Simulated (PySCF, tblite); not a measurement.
**C₄H₁₀Ge₂O₂: geometry, infrared bands and NMR shifts**

Aim: predict the infrared bands and NMR shifts of C₄H₁₀Ge₂O₂ (`C=C/C(=C\[O][GeH3])[O][GeH3]`).

Programs: tblite 0.8.0 and PySCF 2.14.0, with density-fitted response routines of our own. Each step states its level of theory. These are calculated values for one molecule in the gas phase, unless marked as measured. Atoms are numbered from 0 throughout.

## 1. The molecule as given

18 atoms, charge 0, multiplicity 1; geometry from: force field or distance geometry start.

Bonds of the start (Å): C0–C1 1.31, C1–C2 1.45, C2–C3 1.32, C3–O4 1.40, O4–Ge5 1.79, C2–O6 1.41, O6–Ge7 1.81, C0–H8 1.08, C0–H9 1.09, C1–H10 1.09, C3–H11 1.09, Ge5–H12 1.55, Ge5–H13 1.53, Ge5–H14 1.57, Ge7–H15 1.55, Ge7–H16 1.53, Ge7–H17 1.56.

## 2. Geometry optimisation with GFN2-xTB

What the job is given:

```
{"job": {"kind": "relax", "xc": "GFN2-xTB", "basis": "xTB"}, "charge": 0, "multiplicity": 1}
C     -0.726000     2.678500    -0.504700
C     -0.021600     1.621600    -0.200800
C     -0.510900     0.256000    -0.189500
C      0.277500    -0.759400     0.130200
O      1.608300    -0.527100     0.497200
Ge     2.965300    -0.443400    -0.669700
O     -1.840200    -0.057800    -0.536600
Ge    -2.566400    -1.649800    -0.071800
H     -1.763200     2.653500    -0.792100
H     -0.258000     3.660300    -0.464900
H      1.022400     1.754900     0.087200
H     -0.109000    -1.782200     0.136800
H      4.348400    -0.599300     0.011400
H      2.835100    -1.525400    -1.746900
H      2.950600     0.995600    -1.303900
H     -4.107400    -1.650300    -0.195100
H     -1.875900    -2.735500    -0.897000
H     -2.237700    -1.883900     1.434000
```

Run with:

```sh
OMP_NUM_THREADS=1 python probes_run.py task.json out
```

This one command runs all jobs of the session in turn.

Log:

```text
step      E/eV     max force
  0    -696.88344    1.904
  1    -696.99404    1.384
  2    -697.07365    0.865
  3    -697.16356    0.841
  4    -697.20764    0.506
  5    -697.24084    0.410
  6    -697.26349    0.364
  7    -697.28623    0.334
  8    -697.30883    0.447
  9    -697.32565    0.355
 10    -697.33850    0.268
 11    -697.34803    0.221
 12    -697.35625    0.235
 13    -697.36380    0.248
 14    -697.37012    0.201
 15    -697.37562    0.192
 16    -697.38086    0.165
 17    -697.38581    0.190
 18    -697.39080    0.216
 19    -697.39597    0.191
 20    -697.40113    0.223
 21    -697.40617    0.214
 22    -697.41099    0.200
 23    -697.41589    0.217
 24    -697.42101    0.184
 25    -697.42573    0.172
 26    -697.42955    0.139
 27    -697.43279    0.146
 28    -697.43602    0.140
 29    -697.43930    0.137
 30    -697.44191    0.096
 31    -697.44350    0.084
 32    -697.44452    0.070
 33    -697.44528    0.065
 34    -697.44582    0.058
 35    -697.44623    0.045
 36    -697.44659    0.040
 37    -697.44693    0.050
 38    -697.44720    0.037
 39    -697.44736    0.030
 40    -697.44748    0.025
 41    -697.44763    0.034
 42    -697.44782    0.036
 43    -697.44804    0.040
 44    -697.44824    0.041
 45    -697.44840    0.031
 46    -697.44858    0.031
 47    -697.44881    0.032
 48    -697.44910    0.041
 49    -697.44944    0.043
 50    -697.44979    0.040
 51    -697.45012    0.038
 52    -697.45045    0.046
 53    -697.45073    0.040
 54    -697.45094    0.043
 55    -697.45111    0.038
 56    -697.45125    0.027
 57    -697.45140    0.026
 58    -697.45152    0.024
 59    -697.45160    0.022
 60    -697.45166    0.020
 61    -697.45171    0.020
 62    -697.45178    0.029
 63    -697.45188    0.029
 64    -697.45198    0.029
 65    -697.45208    0.032
 66    -697.45221    0.034
 67    -697.45235    0.035
 68    -697.45247    0.027
 69    -697.45254    0.018
 70    -697.45259    0.016
 71    -697.45264    0.020
 72    -697.45270    0.022
 73    -697.45275    0.016
 74    -697.45279    0.012
 75    -697.45281    0.010
 76    -697.45283    0.012
 77    -697.45286    0.014
 78    -697.45291    0.015
 79    -697.45295    0.016
 80    -697.45300    0.016
 81    -697.45305    0.018
 82    -697.45312    0.022
 83    -697.45321    0.022
 84    -697.45330    0.029
 85    -697.45338    0.029
 86    -697.45346    0.022
 87    -697.45356    0.024
 88    -697.45366    0.024
 89    -697.45376    0.035
 90    -697.45389    0.037
 91    -697.45404    0.031
 92    -697.45422    0.036
 93    -697.45438    0.041
 94    -697.45451    0.040
 95    -697.45463    0.032
 96    -697.45478    0.021
 97    -697.45488    0.018
 98    -697.45493    0.012
 99    -697.45495    0.010
100    -697.45497    0.010
101    -697.45499    0.012
102    -697.45503    0.015
103    -697.45506    0.014
104    -697.45509    0.012
105    -697.45512    0.012
106    -697.45515    0.015
107    -697.45518    0.017
108    -697.45523    0.016
109    -697.45527    0.016
110    -697.45532    0.016
111    -697.45536    0.017
112    -697.45540    0.016
113    -697.45544    0.012
114    -697.45548    0.015
115    -697.45552    0.016
116    -697.45556    0.014
117    -697.45559    0.012
118    -697.45561    0.012
119    -697.45564    0.014
120    -697.45568    0.016
121    -697.45574    0.023
122    -697.45581    0.025
123    -697.45587    0.022
124    -697.45591    0.014
125    -697.45594    0.013
126    -697.45596    0.010
127    -697.45598    0.013
128    -697.45600    0.014
129    -697.45603    0.013
130    -697.45606    0.014
131    -697.45609    0.013
132    -697.45611    0.015
133    -697.45614    0.012
134    -697.45616    0.011
135    -697.45618    0.010
136    -697.45620    0.011
137    -697.45623    0.010
```

Hardware: 1 thread of Arm Neoverse N1, shared host.

Relaxation path: (not every step is listed)

| step | energy from step 0 (eV) | largest force (eV/Å) |
| --- | --- | --- |
| 0 | 0.0000 | 1.9037 |
| 1 | -0.1106 | 1.3840 |
| 2 | -0.1902 | 0.8649 |
| 3 | -0.2801 | 0.8413 |
| 4 | -0.3242 | 0.5063 |
| 5 | -0.3574 | 0.4104 |
| 6 | -0.3801 | 0.3638 |
| 7 | -0.4028 | 0.3344 |
| 8 | -0.4254 | 0.4465 |
| 20 | -0.5177 | 0.2234 |
| 32 | -0.5611 | 0.0704 |
| 44 | -0.5648 | 0.0413 |
| 56 | -0.5678 | 0.0272 |
| 68 | -0.5690 | 0.0269 |
| 80 | -0.5696 | 0.0161 |
| 92 | -0.5708 | 0.0355 |
| 104 | -0.5717 | 0.0122 |
| 116 | -0.5721 | 0.0140 |
| 128 | -0.5726 | 0.0139 |
| 132 | -0.5727 | 0.0153 |
| 133 | -0.5727 | 0.0121 |
| 134 | -0.5727 | 0.0108 |
| 135 | -0.5727 | 0.0105 |
| 136 | -0.5728 | 0.0109 |
| 137 | -0.5728 | 0.0097 |

Distances of close pairs at the start and the end, largest changes first:

| bond | before (Å) | after (Å) | change (Å) |
| --- | --- | --- | --- |
| Ge5–H14 | 1.573 | 1.502 | -0.070 |
| O6–Ge7 | 1.810 | 1.748 | -0.063 |
| Ge5–H12 | 1.550 | 1.489 | -0.061 |
| Ge7–H15 | 1.546 | 1.488 | -0.058 |
| Ge7–H17 | 1.559 | 1.502 | -0.057 |
| C2–O6 | 1.409 | 1.364 | -0.046 |
| C3–O4 | 1.400 | 1.359 | -0.041 |
| O4–Ge5 | 1.792 | 1.759 | -0.033 |

The final coordinates are the input of the step that follows.

## 3. Infrared spectrum with GFN2-xTB

What the job is given:

```
{"job": {"kind": "ir", "xc": "GFN2-xTB", "basis": "xTB"}, "charge": 0, "multiplicity": 1}
C     -0.841882     2.586248    -0.478310
C     -0.013107     1.596055    -0.168757
C     -0.416739     0.207654    -0.019837
C      0.453933    -0.780514     0.229249
O      1.790056    -0.622810     0.420490
Ge     3.061537    -0.441813    -0.781390
O     -1.751731    -0.035615    -0.153443
Ge    -2.612748    -1.554938    -0.081751
H     -1.890321     2.401522    -0.639369
H     -0.500997     3.602184    -0.576065
H      1.039818     1.780546     0.003095
H      0.089608    -1.801664     0.338090
H      4.216140    -0.208988     0.128762
H      3.188150    -1.708785    -1.582029
H      2.753271     0.712911    -1.691741
H     -3.992731    -1.052024    -0.321426
H     -2.134366    -2.477458    -1.168203
H     -2.446649    -2.196193     1.266217
```

Log:

```text
mode    cm-1     km/mol
  1      35.1      1.12
  2      46.5      0.96
  3      77.1      0.17
  4      79.6      1.17
  5     115.1      1.81
  6     136.3      0.53
  7     167.4      0.85
  8     173.2      3.47
  9     273.5      0.58
 10     306.6      6.27
 11     396.9      0.55
 12     426.3     53.92
 13     445.9     30.69
 14     547.6    156.87
 15     559.9     66.46
 16     567.2    113.40
 17     603.7    166.77
 18     641.0     83.24
 19     663.0     20.75
 20     688.8      1.92
 21     742.5    478.86
 22     753.7     86.90
 23     765.3     23.33
 24     786.6    175.98
 25     810.4    111.24
 26     823.1    158.41
 27     825.9    181.65
 28     854.1      0.67
 29     881.4      6.30
 30     998.7     25.46
 31    1024.3     58.55
 32    1140.8    551.37
 33    1237.0    112.34
 34    1270.0     20.96
 35    1314.4      1.21
 36    1397.0      2.87
 37    1651.8     30.31
 38    1662.2      0.71
 39    1928.2     88.34
 40    1934.4     91.19
 41    1990.1    484.84
 42    1993.1    518.91
 43    2096.3    492.85
 44    2098.3    244.88
 45    2940.4    106.69
 46    3046.2     32.19
 47    3109.3      7.55
 48    3139.3     35.23
```

Hardware: 1 thread of Arm Neoverse N1, shared host.

Which atoms move in the most intense modes:

| cm⁻¹ | km/mol | atoms |
| --- | --- | --- |
| 742 | 478.9 | H12 37 %, H14 25 %, H13 16 % |
| 787 | 176.0 | H12 58 %, H13 22 %, H14 15 % |
| 826 | 181.7 | H14 45 %, H13 44 % |
| 1141 | 551.4 | C3 39 %, O4 35 %, C2 12 % |
| 1990 | 484.8 | H14 56 %, H13 41 % |
| 1993 | 518.9 | H17 56 %, H16 41 % |
| 2096 | 492.9 | H12 86 % |
| 2098 | 244.9 | H15 88 % |

## 4. NMR shieldings: PBE0/pcSseg-1

Same as in step 3 but for these lines:

```diff
@@ -1,2 +1,2 @@
-{"job": {"kind": "ir", "xc": "GFN2-xTB", "basis": "xTB"}, "charge": 0, "multiplicity": 1}
+{"job": {"kind": "nmr", "xc": "PBE0", "basis": "pcSseg-1"}, "charge": 0, "multiplicity": 1}
 C     -0.841882     2.586248    -0.478310
```

Method: GIAO PBE0/pcSseg-1 NMR shielding, non-relativistic, gas phase.

Log:

```text
coarse grid: 70632 points
cycle   1  E = -4461.2790430233  dE = -1.645e-01  |g| = 1.481e+00  |ddm| = 4.135e+00
cycle   2  E = -4460.9478299328  dE =  3.312e-01  |g| = 1.955e+00  |ddm| = 2.239e+00
cycle   3  E = -4461.4771449850  dE = -5.293e-01  |g| = 3.482e-01  |ddm| = 1.714e+00
cycle   4  E = -4461.4971552096  dE = -2.001e-02  |g| = 9.584e-02  |ddm| = 2.905e-01
cycle   5  E = -4461.4980748703  dE = -9.197e-04  |g| = 3.271e-02  |ddm| = 8.176e-02
cycle   6  E = -4461.4982839561  dE = -2.091e-04  |g| = 1.103e-02  |ddm| = 3.697e-02
cycle   7  E = -4461.4983091715  dE = -2.522e-05  |g| = 1.342e-03  |ddm| = 1.083e-02
cycle   8  E = -4461.4983095314  dE = -3.599e-07  |g| = 5.541e-04  |ddm| = 1.577e-03
final grid: 147048 points
cycle   9  E = -4461.4982845365  dE = -4.743e-08  |g| = 7.471e-04  |ddm| = 2.790e-03
cycle  10  E = -4461.4982843610  dE =  1.755e-07  |g| = 1.132e-03  |ddm| = 1.476e-03
cycle  11  E = -4461.4982846607  dE = -2.997e-07  |g| = 1.797e-04  |ddm| = 9.682e-04
cycle  12  E = -4461.4982846679  dE = -7.121e-09  |g| = 2.259e-05  |ddm| = 1.645e-04
cycle  13  E = -4461.4982846680  dE = -8.822e-11  |g| = 9.047e-06  |ddm| = 2.491e-05
converged SCF energy = -4461.4982846680

GIAO shielding tensors (ppm)
atom      isotropic    diamagn.    paramagn.     s11        s22        s33       span
  0 C       67.890     252.908    -185.018    -39.500     66.180    176.989    216.489
  1 C       53.193     257.009    -203.816    -65.758     62.381    162.957    228.715
  2 C       33.042     255.881    -222.839    -57.409     49.777    106.758    164.167
  3 C       51.254     255.432    -204.178    -13.568     69.537     97.793    111.361
  4 O      289.343     405.146    -115.802    228.018    261.224    378.788    150.770
  5 Ge    1400.946    2756.239   -1355.293   1277.096   1300.726   1625.016    347.920
  6 O      287.982     406.939    -118.957    227.839    291.142    344.964    117.124
  7 Ge    1425.080    2756.860   -1331.780   1315.935   1319.756   1639.548    323.613
  8 H       25.869      32.152      -6.283     23.132     23.589     30.886      7.755
  9 H       26.224      29.126      -2.902     24.049     24.921     29.702      5.653
 10 H       24.814      33.891      -9.077     21.599     22.386     30.456      8.857
 11 H       25.442      34.488      -9.045     20.523     23.437     32.367     11.844
 12 H       26.862      28.802      -1.940     20.068     22.379     38.140     18.072
 13 H       26.782      28.616      -1.834     20.120     22.647     37.579     17.459
 14 H       26.638      29.330      -2.693     19.383     24.150     36.379     16.996
 15 H       26.973      29.035      -2.062     19.538     22.914     38.468     18.930
 16 H       26.768      29.566      -2.797     20.299     22.742     37.264     16.965
 17 H       26.716      29.310      -2.595     20.324     22.427     37.396     17.072
```

Wall time 98 s (1 thread of Arm Neoverse N1, shared host); peak memory 1.1 GiB.

Shifts follow as δ = σ(reference) − σ, with reference shieldings (ppm) from runs at the same level and on the same kind of geometry: 1H TMS 31.72, 13C TMS 186.9, 17O H2O 336.1, 73Ge GeMe4 1331. The references are single molecules in the gas phase, so shifts against H2O, NH3, PH3, H3PO4 or CFCl3 are not on the usual liquid scales and can be off by tens of ppm. Atoms listed in one row are averaged.

| atoms | environment | σ (ppm) | δ (ppm) |
| --- | --- | --- | --- |
| C2 | alkene carbon bearing oxygen | 33.0 | 153.9 |
| C3 | alkene carbon bearing oxygen | 51.3 | 135.7 |
| C1 | alkene CH | 53.2 | 133.7 |
| C0 | terminal =CH2 carbon | 67.9 | 119.0 |
| H10 | hydrogen on an alkene CH | 24.81 | 6.90 |
| H11 | hydrogen on an alkene carbon bearing oxygen | 25.44 | 6.27 |
| H8 | hydrogen on a terminal =CH2 carbon | 25.87 | 5.85 |
| H9 | hydrogen on a terminal =CH2 carbon | 26.22 | 5.49 |
| H12, H13, H14 | hydrogen on a germanium bonded to O | 26.76 | 4.96 |
| H15, H16, H17 | hydrogen on a germanium bonded to O | 26.82 | 4.90 |
| O6 | oxygen bonded to C, Ge | 288.0 | 48.1 |
| O4 | oxygen bonded to C, Ge | 289.3 | 46.7 |
| Ge5 | germanium bonded to O, 3 H | 1401 | -70 |
| Ge7 | germanium bonded to O, 3 H | 1425 | -94 |

Charges from the same density, by scheme (e):

| atoms | Mulliken | IAO | Hirshfeld | ESP fit |
| --- | --- | --- | --- | --- |
| C0 | -0.10 | -0.31 | -0.10 | -0.39 |
| C1 | -0.25 | -0.15 | -0.06 | -0.19 |
| C2 | 0.20 | 0.15 | 0.04 | 0.26 |
| C3 | 0.17 | -0.03 | -0.02 | -0.22 |
| O4 | -0.70 | -0.57 | -0.22 | -0.33 |
| Ge5 | 0.54 | 0.75 | 0.40 | 0.46 |
| O6 | -0.72 | -0.57 | -0.20 | -0.33 |
| Ge7 | 0.50 | 0.73 | 0.40 | 0.43 |

Mayer bond orders: C0–C1 1.93, C1–C2 1.08, C2–C3 1.69, C3–O4 0.95, O4–Ge5 0.75, C2–O6 0.96, O6–Ge7 0.77.

## 5. What came out

| quantity | value |
| --- | --- |
| strongest single infrared mode (GFN2-xTB) | 1141 cm⁻¹, 551 km/mol |
| zero-point energy (GFN2-xTB) | 71.7 kcal/mol |
| 13C shifts against TMS (PBE0/pcSseg-1) | 153.9, 135.7, 133.7, 119.0 ppm |
| 1H shifts against TMS (PBE0/pcSseg-1, means over atoms taken as alike) | 6.90, 6.27, 5.85, 5.49, 4.96, 4.90 ppm |
| 17O shifts against H2O (PBE0/pcSseg-1) | 48.1, 46.7 ppm |
| 73Ge shifts against GeMe4 (PBE0/pcSseg-1) | -70, -94 ppm |

**Reading.** Over 137 steps the energy fell by 0.573 eV; of the close pairs, Ge5–H14 changed most, 1.573 to 1.502 Å. All 48 modes are real, so the xTB geometry is a minimum. The strongest single mode, at 1141 cm⁻¹, moves mainly C3 and O4. Unscaled tight-binding wavenumbers are off by several per cent, some by more. Its intensities can rank the bands wrongly. At PBE0/pcSseg-1: The widest tensor belongs to Ge5: span 348 ppm, with a paramagnetic part of -1355 ppm. Spin-orbit coupling is left out, which matters for shieldings and couplings at and beside the heavy atoms.
